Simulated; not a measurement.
# CH6GeN2Si: the cost of one run

Computed with an electronic-structure code through its Python package. Level of theory: PBE0/cc-pVDZ.

## Step 1: The system

Bond lengths: N1–C2 1.384 Å, C2–N3 1.364 Å, N3–Si4 1.825 Å, C2–Ge5 1.991 Å, Si4–Ge5 1.995 Å, N1–H6 1.032 Å, N1–H7 1.089 Å, Si4–H8 1.485 Å, Si4–H9 1.502 Å, Ge5–H10 1.577 Å, Ge5–H11 1.509 Å. Angles (14 of 19 angles, heavy atoms first): N1–C2–N3 132.8°, N1–C2–Ge5 126.9°, N3–C2–Ge5 100.3°, C2–N3–Si4 98.4°, N3–Si4–Ge5 85.9°, C2–Ge5–Si4 75.2°, C2–N1–H6 126.3°, C2–N1–H7 119.5°, N3–Si4–H8 108.1°, N3–Si4–H9 110.2°, Ge5–Si4–H8 112.6°, Ge5–Si4–H9 116.6°, C2–Ge5–H10 111.3°, C2–Ge5–H11 112.8°.

No structure file is read: the coordinates are typed or built in the script.

## Step 2: The script

Input file run_ip.py:

```python
import dft as az

BASIS_SET = 'cc-pVDZ'
XC = 'pbe0'


def energy(molecule, charge=0, unpaired=0):
    calc = molecule.calculation().basis(gaussian=BASIS_SET).functional(XC)
    if charge:
        calc = calc.charge(charge)
    if unpaired:
        calc = calc.spin('collinear', total=unpaired)
    return calc.run().report['free_energy_ev']

GEOMETRY = '''
N    -0.17720    2.09500   -0.41400
C    -0.32910    0.76590   -0.06010
N    -1.35840    0.06760    0.49890
Si   -0.54520   -1.56250    0.61330
Ge    1.01390   -0.68900   -0.27300
H     0.64880    2.51670   -0.86700
H    -0.99960    2.78950   -0.25190
H    -1.26260   -2.49890   -0.28870
H    -0.36920   -1.95330    2.05320
H     2.22110   -0.50370    0.72410
H     1.22290   -1.08430   -1.71430
'''

geometry = az.Crystal.molecule()
for line in GEOMETRY.strip().splitlines():
    symbol, *xyz = line.split()
    geometry = geometry.atom(symbol, [float(v) for v in xyz])

parent = energy(geometry, 0, 0)
cation = energy(geometry, 1, 1)
print(f'E(N)   = {parent:.5f} eV')
print(f'E(N-1) = {cation:.5f} eV  (1 unpaired)')
print(f'vertical ionisation energy {cation - parent:.3f} eV')
```

## Step 3: Running it

The run is started by

```console
$ python run_ip.py
```

What time and memory should one allow on 1 thread of Arm Neoverse V2, shared host?

About 26 s, with a peak of 0.47 GiB.
